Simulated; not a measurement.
# YTiTe3: one candidate of a structure search, part 2 of 2

The task: take a trial cell of YTiTe3 to zero force and stress.

DFT PBE, scalar-relativistic, plane waves, PAW. Earlier steps stand in the parts before.

### 4 Spin check on a coarse mesh

The input, input.yaml:

```yaml
crystal:
  lattice:
    - [6.2787796009, 0.0, 0.0]
    - [-3.1393898005, 5.4375826392, 0.0]
    - [0.0, 0.0, 5.207009706]
  atoms:
    - { symbol: "Y", position: [0.0, 0.0, 0.5] }
    - { symbol: Ti, position: [0.0, 0.0, 0.0], spin: 1.0 }
    - { symbol: Te, position: [0.5, 0.0, 0.0] }
    - { symbol: Te, position: [0.0, 0.5, 0.0] }
    - { symbol: Te, position: [0.5, 0.5, 0.0] }
basis:
  ecutwfc: 420
kpoints:
  mp_grid: { grid: [3, 3, 4] }
hamiltonian:
  xc: pbe
scf:
  occupations: { method: gaussian, width: 0.1 }
  lower_state_search: "off"
output:
  forces: true
  stress: true
  eigenvalues: true
  populations: true
magnetization:
  spin_polarized: true
```

On the command line:

```bash
$ dft run input.yaml --threads 1 --pin off --max-ram 2048MiB --backend cpu --events-out ev --progress --plain --runs-dir out
```

What it wrote, cut to the lines that bear on the results:

```text
[...]
SCF converged after 19 iterations
Magnetization: 1.3383 μB (36.1692 up, 34.8308 down)
Absolute magnetization: 1.3450 μB (∫|ρ↑−ρ↓|, with the PAW one-centre terms)
Spin contamination: 0.0251 ħ² per cell (⟨S²⟩ above its minimum at these occupations)
Per-site moments (μB) at R_I (Å): [(0.09816240795206176, 1.0739457518625002), (0.5171036868265801, 1.0739457518625002), (0.08856713854424733, 1.2949982926924222), (0.08856713854424703, 1.2949982926924222), (0.08856713854424697, 1.2949982926924222)]
Free energy (F): -27286.269338 eV
[...]
E sigma→0 (E₀):  -27286.252181 eV
Entropy (-TS):   -0.034313 eV (-6.863 meV/atom)
Fermi energy:    7.847069 eV
[...]
--- Forces (eV/Å), atoms counted from 1 ---
  atom   1  Y     -0.00000000    -0.00000000     0.00000000
  atom   2  Ti     0.00000000     0.00000000     0.00000000
  atom   3  Te     0.00000000    -0.00000000    -0.00000000
  atom   4  Te     0.00000000    -0.00000000     0.00000000
  atom   5  Te     0.00000000     0.00000000    -0.00000000
[...]
--- Stress (GPa, compression-positive) ---
       -0.216973       0.000000       0.000000
        0.000000      -0.216973       0.000000
        0.000000       0.000000       0.663210
  P = ⅓ Tr σ = 0.0764 GPa (0.764 kbar)
--- Band table (eV; the first three rows and the last of 18) ---
[...]
--- Löwdin populations: 5 sites ---
  site symbol       q [e]    m [muB]
     0      Y     10.5514     0.2294
     1     Ti     11.5722     0.6908
     2     Te     16.1866     0.1301
     3     Te     16.1866     0.1301
     4     Te     16.1866     0.1301
  spilling = 0.004460 (of n_electrons = 71.000000)
```

Wall time 13 s (1 thread of Arm Neoverse V2, shared host); peak memory 0.51 GiB.

By site:

```
atom  moment in the atom's sphere (μB)  Löwdin electrons
  Y1                              0.10             10.55
 Ti2                              0.52             11.57
 Te3                              0.09             16.19
 Te4                              0.09             16.19
 Te5                              0.09             16.19
```

The Löwdin counts miss 0.32 of the 71 electrons, which the atomic orbitals do not span, so they are no charges.

The same cell is solved with trial moments on Ti. The largest site moment that stays is 0.52 μB and the cell's total 1.34 μB. The workflow keeps spin only above 0.25 μB on a site, so spin is kept from here on.

### 5 Full relaxation

The end of the coarse run is made exact in the group found at a tolerance of 0.06 Å and reduced to its primitive cell.

input.yaml: that of step 4 with these lines changed.

```diff
@@ -7,3 +7,3 @@
     - { symbol: "Y", position: [0.0, 0.0, 0.5] }
-    - { symbol: Ti, position: [0.0, 0.0, 0.0], spin: 1.0 }
+    - { symbol: Ti, position: [0.0, 0.0, 0.0], spin: 0.57 }
     - { symbol: Te, position: [0.5, 0.0, 0.0] }
@@ -14,3 +14,3 @@
 kpoints:
-  mp_grid: { grid: [3, 3, 4] }
+  mp_grid: { grid: [6, 6, 8] }
 hamiltonian:
@@ -19,3 +19,2 @@
   occupations: { method: gaussian, width: 0.1 }
-  lower_state_search: "off"
 output:
@@ -27 +26,6 @@
   spin_polarized: true
+relax:
+  adjacent_minimum: "off"
+  f_tol: 0.01
+  max_steps: 80
+  cell: { stress_tol: 0.05 }
```

On the command line:

```bash
$ dft run input.yaml --threads 1 --pin off --max-ram 2048MiB --backend cpu --events-out ev --progress --plain --runs-dir out
```

What it wrote, cut to the lines that bear on the results:

```text
Warning: RAYON_NUM_THREADS=1 ignored (pool sized by the plan → 1); use --threads N
[...]
Pseudopotentials: kind: paw
Pseudopotential: Y, paw, valence charge 11, recommended cutoff 420 eV (normal), Y.paw
Pseudopotential: Ti, paw, valence charge 12, recommended cutoff 420 eV (normal), Ti.paw
Pseudopotential: Te, paw, valence charge 16, recommended cutoff 420 eV (normal), Te.paw
Functional definition: PBE
[...]
Crystal: 5 atoms, lattice volume = 177.775 Å³
Basis set: ecut = 420 eV, 3485 PW (Γ), exchange–correlation on 90×90×72 points (8 copies of the dense FFT grid, shifted against one another)
Bands: 43, of which v1, the nominal top of the filled ones, is band 36 counted from 1 (35 counted from 0)
Symmetry: 24 space group operations
Space group: P6/mmm (ITA 191), of the structure as read, at distance tolerance 5.6e-5 Å
[...]
  cell:  # Å, volume = 179.6582 Å³
    - [6.234324616092065, 2.866313760334503e-11, 2.8674639204740003e-33]
    - [-3.1171623080708555, 5.399083492960065, -1.7441440351943216e-33]
    - [2.3779959505670415e-33, -2.972494938208802e-34, 5.3374955951864695]
  atoms:
    - { symbol: Y, position: [-4.618066754933264e-36, 3.8903101389058465e-35, 0.5] }
    - { symbol: Ti, position: [-3.4475181979459244e-35, -3.774553177843692e-35, 1.1611493643544608e-35] }
    - { symbol: Te, position: [0.5, 1.2760617813731128e-68, -3.683795722914671e-35] }
    - { symbol: Te, position: [6.022520487031942e-68, 0.49999999999999994, -6.785812751453506e-36] }
    - { symbol: Te, position: [0.5, 0.49999999999999994, 2.8877028571834706e-35] }
--- Löwdin populations: 5 sites ---
  site symbol       q [e]    m [muB]
     0      Y     10.5230     0.3904
     1     Ti     11.6160     0.9830
     2     Te     16.1782     0.0578
     3     Te     16.1782     0.0578
     4     Te     16.1782     0.0578
  spilling = 0.004599 (of n_electrons = 71.000000)
```

Run time: 3.1 min. Hardware: 1 thread of Arm Neoverse V2, shared host; peak memory 0.74 GiB.

Relaxation path:

| step | E - E(step 1) (eV/cell) | largest force component (eV/Å) | pressure (GPa) | volume (Å³) |
| --- | --- | --- | --- | --- |
| 1 | 0.0000 | 0.0000 | -0.21 | 177.77 |
| 2 | -0.0229 | 0.0000 | 0.40 | 177.30 |
| 3 | -0.0254 | 0.0000 | 0.03 | 179.42 |
| 4 | -0.0254 | 0.0000 | 0.00 | 179.66 |
| 5 | -0.0256 | 0.0000 | 0.00 | 179.66 |

Step 1 is the start. Step 5 repeats the geometry before it on a plane-wave basis chosen anew for that cell, so its energy need not be comparable with the rows above.

|  | before | after | change |
| --- | --- | --- | --- |
| a (Å) | 6.279 | 6.234 | -0.7 % |
| b (Å) | 6.279 | 6.234 | -0.7 % |
| c (Å) | 5.207 | 5.337 | +2.5 % |
| volume (Å³/atom) | 35.55 | 35.93 | +1.1 % |
| shortest distance (Å) | 2.604 | 2.669 | +2.5 % |
| space group (0.01 Å) | P6/mmm | P6/mmm | same |

Forces and stress were held to the start's 24 operations: a distortion of lower symmetry was not tested.

Per atom:

```
atom  moment in the atom's sphere (μB)  Löwdin electrons
  Y1                              0.17             10.52
 Ti2                              0.74             11.62
 Te3                              0.04             16.18
 Te4                              0.04             16.18
 Te5                              0.04             16.18
```

The Löwdin counts miss 0.33 of the 71 electrons, which the atomic orbitals do not span, so they are no charges.

### 6 Changing settings: ecutrho_ratio 12

The input, input.yaml:

```yaml
crystal:
  lattice:
    - [6.2343246161, 0.0, 0.0]
    - [-3.1171623081, 5.399083493, 0.0]
    - [0.0, 0.0, 5.3374955952]
  atoms:
    - { symbol: "Y", position: [0.0, 0.0, 0.5] }
    - { symbol: Ti, position: [0.0, 0.0, 0.0], spin: 0.57 }
    - { symbol: Te, position: [0.5, 0.0, 0.0] }
    - { symbol: Te, position: [0.0, 0.5, 0.0] }
    - { symbol: Te, position: [0.5, 0.5, 0.0] }
basis:
  ecutwfc: 420
  ecutrho_ratio: 12
kpoints:
  mp_grid: { grid: [6, 6, 8] }
hamiltonian:
  xc: pbe
scf:
  occupations: { method: gaussian, width: 0.1 }
output:
  forces: true
  eigenvalues: true
  stress: true
magnetization:
  spin_polarized: true
```

On the command line:

```bash
$ dft run input.yaml --threads 1 --pin off --max-ram 2048MiB --backend cpu --events-out ev --progress --plain --runs-dir out
```

What it wrote:

```text
Warning: RAYON_NUM_THREADS=1 ignored (pool sized by the plan → 1); use --threads N
Engine: dft, aarch64-unknown-linux-gnu
Pseudopotentials: kind: paw
Pseudopotential: Y, paw, valence charge 11, recommended cutoff 420 eV (normal), Y.paw
Pseudopotential: Ti, paw, valence charge 12, recommended cutoff 420 eV (normal), Ti.paw
Pseudopotential: Te, paw, valence charge 16, recommended cutoff 420 eV (normal), Te.paw
Functional definition: PBE
  parameter kappa = 0.804
  parameter beta = 0.06672455060314922
  exchange = pbe_x(kappa = kappa, mu = beta*pi^2/3)
  correlation = pbe_c(beta = beta)
Crystal: 5 atoms, lattice volume = 179.658 Å³
Basis set: ecut = 420 eV, 3521 PW (Γ), exchange–correlation on 150×150×128 points (8 copies of the dense FFT grid, shifted against one another)
Bands: 43, of which v1, the nominal top of the filled ones, is band 36 counted from 1 (35 counted from 0)
Symmetry: 24 space group operations
Space group: P6/mmm (ITA 191), of the structure as read, at distance tolerance 5.6e-5 Å
Magnetic group: BNS 191.233 (UNI 1463), of the structure as read, at distance tolerance 5.6e-5 Å
k-points: 35 of 288
Non-local potential: Y, projectors of the file, l = 0: 3, l = 1: 2, l = 2: 2, l = 3: 1
Non-local potential: Ti, projectors of the file, l = 0: 3, l = 1: 2, l = 2: 3, l = 3: 1
Non-local potential: Te, projectors of the file, l = 0: 2, l = 1: 2, l = 2: 2, l = 3: 2
PAW form: soft (Blöchl's): semilocal exchange-correlation on the pseudo side does not see the compensation charge
PAW one-centre angular grid: Y, 590 points (default); XC on 64 Gauss nodes
PAW one-centre angular grid: Ti, 590 points (default); XC on 64 Gauss nodes
PAW one-centre angular grid: Te, 590 points (default); XC on 64 Gauss nodes
Initial density: superposition of atomic densities (chi_scale 0.1, normalization cell, long waves kept (reshape's long-wave potential 0.00 eV rms))
Starting moments: Σ|m| = 0.57 μB on 1 of 5 sites
Initial wavefunctions: pseudopotential atomic-orbital guess
Functional: x = pbe(κ = 0.804, μ = 0.2195149727645171), c = pbe(β = 0.06672455060314922)
SCF iter   1: F=—  HF=-27287.707936 eV  |F-HF|=—  |Δ(HF+E_count)|=         —  Δρ=2.50e-2 (↑2.34e-2 ↓2.50e-2)  dr2=1.40e1  dr2_m=1.17e-1  M=0.053 μB ∫|m|=0.119 μB  β_m=0.30  ethr=3.10e-3  ⟨swp⟩=6.0  Hψ=12533  notcnv=0
Mixer restart at iter 1: flushing history
preconditioner: auto → Kerker (q_TF=auto, 2.337 Å⁻¹)  [metal: Δε(μ)=0.012 eV  Ē_g=5.487 eV  σ=0.100 eV  W_gap=0.07  n_scr=44 (ndim 8)  ℏωp=13.9 eV  f_vac=0.096  D(μ)=7.18/eV (n_scr^D=70)]
spin=Collinear: Kerker preconditioning applied to the charge; magnetization (m = ρ↑ − ρ↓) channel mixes plain (no charge-response kernel on spin).
SCF iter   2: F=—  HF=-27286.626689 eV  |F-HF|=—  |Δ(HF+E_count)|=    1.08e0  Δρ=1.58e-2 (↑1.31e-2 ↓1.58e-2)  dr2=4.41e0  dr2_m=4.39e-2  M=0.129 μB ∫|m|=0.148 μB  β_m=0.47  ethr=3.10e-3  ⟨swp⟩=2.6  Hψ=4026  notcnv=0  defer=107
SCF iter   3: F=—  HF=-27286.661545 eV  |F-HF|=—  |Δ(HF+E_count)|=   3.49e-2  Δρ=6.90e-3 (↑6.90e-3 ↓6.59e-3)  dr2=9.19e-1  dr2_m=3.64e-3  M=0.199 μB ∫|m|=0.212 μB  β_m=0.59  ethr=3.10e-3  ⟨swp⟩=3.1  Hψ=4493  notcnv=0  defer=113
SCF iter   4: F=—  HF=-27286.417762 eV  |F-HF|=—  |Δ(HF+E_count)|=   2.44e-1  Δρ=3.00e-3 (↑2.50e-3 ↓3.00e-3)  dr2=1.12e-1  dr2_m=2.13e-3  M=0.333 μB ∫|m|=0.340 μB  β_m=0.79  ethr=1.29e-3  ⟨swp⟩=2.9  Hψ=4336  notcnv=0  defer=118
SCF iter   5: F=—  HF=-27286.485152 eV  |F-HF|=—  |Δ(HF+E_count)|=   6.74e-2  Δρ=2.52e-3 (↑2.23e-3 ↓2.52e-3)  dr2=4.36e-2  dr2_m=6.91e-3  M=0.564 μB ∫|m|=0.573 μB  β_m=0.89  ethr=1.58e-4  ⟨swp⟩=2.1  Hψ=4549  notcnv=0  defer=118
SCF iter   6: F=—  HF=-27286.484867 eV  |F-HF|=—  |Δ(HF+E_count)|=   2.86e-4  Δρ=3.99e-3 (↑3.99e-3 ↓1.44e-3)  dr2=4.41e-2  dr2_m=1.02e-2  M=0.963 μB ∫|m|=0.985 μB  β_m=0.95  ethr=6.15e-5  ⟨swp⟩=2.1  Hψ=4641  notcnv=0  defer=118
SCF iter   7: F=—  HF=-27286.491716 eV  |F-HF|=—  |Δ(HF+E_count)|=   6.85e-3  Δρ=2.60e-3 (↑8.75e-4 ↓2.60e-3)  dr2=2.80e-2  dr2_m=2.66e-3  M=1.292 μB ∫|m|=1.331 μB  β_m=0.97  ethr=6.15e-5  ⟨swp⟩=2.5  Hψ=6191  notcnv=0  defer=113
SCF iter   8: F=—  HF=-27286.508629 eV  |F-HF|=—  |Δ(HF+E_count)|=   1.69e-2  Δρ=5.56e-4 (↑3.10e-4 ↓5.56e-4)  dr2=2.39e-3  dr2_m=1.72e-4  M=1.539 μB ∫|m|=1.594 μB  β_m=0.99  ethr=3.95e-5  ⟨swp⟩=2.0  Hψ=4909  notcnv=0  defer=114
SCF iter   9: F=—  HF=-27286.508639 eV  |F-HF|=—  |Δ(HF+E_count)|=   1.06e-5  Δρ=3.51e-4 (↑1.89e-4 ↓3.51e-4)  dr2=4.66e-4  dr2_m=1.01e-4  M=1.549 μB ∫|m|=1.605 μB  β_m=0.99  ethr=3.37e-6  ⟨swp⟩=2.0  Hψ=3508  notcnv=0  defer=114
SCF iter  10: F=—  HF=-27286.508638 eV  |F-HF|=—  |Δ(HF+E_count)|=   8.85e-7  Δρ=7.08e-5 (↑5.43e-5 ↓7.08e-5)  dr2=5.39e-5  dr2_m=3.01e-6  M=1.575 μB ∫|m|=1.634 μB  β_m=1.00  ethr=6.57e-7  ⟨swp⟩=2.0  Hψ=3822  notcnv=0  defer=114
SCF iter  11: F=—  HF=-27286.508643 eV  |F-HF|=—  |Δ(HF+E_count)|=   4.11e-6  Δρ=4.29e-5 (↑4.29e-5 ↓2.30e-5)  dr2=8.69e-6  dr2_m=8.88e-7  M=1.582 μB ∫|m|=1.642 μB  β_m=1.00  ethr=7.60e-8  ⟨swp⟩=2.1  Hψ=5404  notcnv=0  defer=112
SCF iter  12: F=—  HF=-27286.508653 eV  |F-HF|=—  |Δ(HF+E_count)|=   1.08e-5  Δρ=4.21e-5 (↑4.21e-5 ↓3.34e-5)  dr2=1.21e-6  dr2_m=2.25e-6  M=1.577 μB ∫|m|=1.636 μB  β_m=1.00  ethr=1.22e-8  ⟨swp⟩=2.1  Hψ=4647  notcnv=0  defer=112
SCF iter  13: F=—  HF=-27286.508655 eV  |F-HF|=—  |Δ(HF+E_count)|=   1.50e-6  Δρ=1.66e-5 (↑1.66e-5 ↓1.33e-5)  dr2=3.39e-7  dr2_m=3.43e-7  M=1.582 μB ∫|m|=1.642 μB  β_m=0.85  ethr=1.70e-9  ⟨swp⟩=2.5  Hψ=5591  notcnv=0  defer=112
SCF iter  14: F=—  HF=-27286.508655 eV  |F-HF|=—  |Δ(HF+E_count)|=   2.88e-7  Δρ=1.43e-5 (↑1.43e-5 ↓1.18e-5)  dr2=7.15e-8  dr2_m=2.75e-7  M=1.582 μB ∫|m|=1.641 μB  β_m=0.93  ethr=4.78e-10  ⟨swp⟩=2.0  Hψ=3601  notcnv=0  defer=112
SCF iter  15: F=—  HF=-27286.508655 eV  |F-HF|=—  |Δ(HF+E_count)|=   2.07e-7  Δρ=3.23e-6 (↑3.23e-6 ↓2.01e-6)  dr2=1.05e-8  dr2_m=1.07e-8  M=1.581 μB ∫|m|=1.640 μB  β_m=0.96  ethr=1.01e-10  ⟨swp⟩=2.8  Hψ=5684  notcnv=0  defer=112
SCF iter  16: F=—  HF=-27286.508655 eV  |F-HF|=—  |Δ(HF+E_count)|=   1.14e-8  Δρ=1.09e-6 (↑1.09e-6 ↓3.71e-7)  dr2=5.69e-9  dr2_m=2.72e-10  M=1.580 μB ∫|m|=1.640 μB  β_m=0.79  ethr=1.48e-11  ⟨swp⟩=2.5  Hψ=5608  notcnv=0  defer=112
SCF iter  17: F=-27286.508655 eV  HF=-27286.508655 eV  |F-HF|=1.74e-9  |Δ(HF+E_count)|=   1.88e-9  Δρ=5.87e-7 (↑5.87e-7 ↓2.37e-7)  dr2=2.29e-9  dr2_m=6.63e-11  M=1.580 μB ∫|m|=1.640 μB  ethr=8.01e-12  ⟨swp⟩=8.2  Hψ=9148  notcnv=0
SCF 1 converged in 17 iterations: F = -27286.508655 eV  dr2 = 2.29e-9
SCF converged after 17 iterations
Magnetization: 1.5804 μB (36.2902 up, 34.7098 down)
Absolute magnetization: 1.6424 μB (∫|ρ↑−ρ↓|, with the PAW one-centre terms)
Spin contamination: 0.0190 ħ² per cell (⟨S²⟩ above its minimum at these occupations)
Per-site moments (μB) at R_I (Å): [(0.1741572683292916, 1.10085846651), (0.7437847445568481, 1.10085846651), (0.035259932606055165, 1.2858294520728555), (0.03525993260605552, 1.2858294520728555), (0.035259932606055505, 1.2858294520728555)]
Free energy (F): -27286.508655 eV
Harris-Foulkes:  -27286.508655 eV  (|F-HF|=1.74e-9)
Internal energy: -27286.487194 eV  (E = F + TS)
E sigma→0 (E₀):  -27286.497924 eV
Entropy (-TS):   -0.021462 eV (-4.292 meV/atom)
Fermi energy:    7.878096 eV
--- Per-component energies (eV) ---
  E_band       = -1217.043563
  E_kinetic    = 1120.501246
  E_local      = -7072.883867  (includes V_loc(G=0)·N_el)
  E_nonlocal   = -868.445863
  E_hartree    = 3800.848254
  E_xc         = -642.397401
  E_vxc        = -631.648959  (∫ρ·V_xc dr)
  E_paw        = -17861.514656  (= ΣΔE_a)
  E_vpaw       = -1366.261072  (= ΣTr[D̂ρ^β])
  E_aug_tail   = -0.000006  (compensation charges beyond the density's cutoff)
  E_ewald      = -5762.594900
  E_smearing   = -0.021462  (= −TS)
  E_closure    = -0.000000  (closes the sum)
  Σ components = -27286.508655   (vs F -27286.508655, Δ=0.00e0)
--- Forces (eV/Å), atoms counted from 1 ---
  atom   1  Y     -0.00000000    -0.00000000     0.00000000
  atom   2  Ti     0.00000000     0.00000000     0.00000000
  atom   3  Te     0.00000000    -0.00000000     0.00000000
  atom   4  Te     0.00000000    -0.00000000     0.00000000
  atom   5  Te     0.00000000    -0.00000000     0.00000000
  max |Σ_I F_I| component: 1.76e-29 eV/Å
--- Stress (GPa, compression-positive) ---
       -0.000943      -0.000000       0.000000
       -0.000000      -0.000943       0.000000
        0.000000       0.000000       0.002149
  P = ⅓ Tr σ = 0.0001 GPa (0.001 kbar)
--- Band table (eV; the first three rows and the last of 70) ---
  k-point 0 ↑: bands = ["-49.3875", "-35.9909", "-29.4427", "-29.4272", "-29.4272", "-29.3740", "-29.3740", "-29.3393", "-29.3204", "-29.2958", "-29.2958", "-29.2337", "-29.2275", "-29.2275", "-29.2178", "-29.2088", "-29.2088", "-25.7692", "-25.7692", "-25.6574", "-16.0788", "-16.0788", "-15.8112", "-5.3472", "-2.3480", "-2.3480", "1.6418", "3.0651", "3.0651", "4.2420", "5.4352", "6.3634", "6.3634", "6.9492", "6.9492", "7.5780", "8.2425", "8.2425", "8.4589", "9.2475", "9.3492", "9.3492", "10.6120"]
  k-point 1 ↑: bands = ["-49.3875", "-35.9919", "-29.4427", "-29.4272", "-29.4272", "-29.3740", "-29.3740", "-29.3393", "-29.3204", "-29.2958", "-29.2958", "-29.2337", "-29.2275", "-29.2275", "-29.2178", "-29.2088", "-29.2088", "-25.7691", "-25.7691", "-25.6509", "-16.0792", "-16.0792", "-15.8281", "-5.3405", "-2.3434", "-2.3434", "1.6472", "3.0555", "3.0555", "4.0415", "5.6949", "6.4735", "6.4735", "6.8098", "6.8098", "7.7547", "8.2783", "8.2783", "8.5733", "9.2531", "9.4647", "9.4647", "10.5039"]
  k-point 2 ↑: bands = ["-49.3874", "-35.9941", "-29.4427", "-29.4272", "-29.4272", "-29.3740", "-29.3740", "-29.3393", "-29.3204", "-29.2957", "-29.2957", "-29.2336", "-29.2275", "-29.2275", "-29.2178", "-29.2088", "-29.2088", "-25.7690", "-25.7690", "-25.6353", "-16.0801", "-16.0801", "-15.8686", "-5.3244", "-2.3321", "-2.3321", "1.6603", "3.0334", "3.0334", "3.6847", "6.3307", "6.5333", "6.5333", "6.7783", "6.7783", "8.0324", "8.3365", "8.3365", "8.9831", "9.2667", "9.7013", "9.7013", "10.1020"]
  k-point 34 ↓: bands = ["-48.6822", "-35.8655", "-29.4187", "-29.4148", "-29.4148", "-29.3821", "-29.3780", "-29.3780", "-29.2964", "-29.2964", "-29.2834", "-29.2205", "-29.2150", "-29.2150", "-29.2103", "-29.2103", "-29.1985", "-25.1572", "-25.1572", "-24.7082", "-15.9421", "-15.9421", "-15.7064", "-4.1694", "-4.1694", "-2.5369", "3.7353", "3.8971", "3.8971", "4.6383", "4.6383", "5.7596", "6.7354", "6.7354", "8.4440", "8.8173", "8.8173", "8.8402", "8.8402", "8.8748", "9.0696", "9.6159", "9.6159"]
```

It took 45 s on 1 thread of Arm Neoverse V2, shared host; peak memory 1.1 GiB.

```
    run     ending  energy change  pressure (GPa)  gap (eV)  abs. moment (μB)  force (eV/Å)  cycles     time
 step 5  converged              0             0.0      0.00              1.64          0.00       -  3.1 min
variant  converged   0.0 meV/atom             0.0      0.00              1.64          0.00      17     45 s
```

Changing the numerical grids hardly moves the energy: 0.0 meV/atom.

### 7 Results

What follows sums up all 2 parts. Changes of volume or cell count from the first structure of part 1.

```
                              quantity                                                                       value
symmetry at the end (tolerance 0.05 Å)                                                space group P6/mmm (No. 191)
                     conventional cell  a = 6.234 Å, b = 6.234 Å, c = 5.337 Å, α = 90.00°, β = 90.00°, γ = 120.00°
                                volume                                                               35.93 Å³/atom
              energy over the elements                                                               +0.34 eV/atom
                       gap on the mesh                                                                none (metal)
                          total moment                                                                1.58 μB/cell
```

In words: The space group P6/mmm (No. 191) is kept, and the volume per atom grows by 4.3 % from the first guess. With a positive formation energy it can't be a ground state. No finished test with a distortion of lower symmetry is shown, so the end may be a saddle point. The runs treat Te without spin-orbit coupling. Other magnetic orders were not searched.
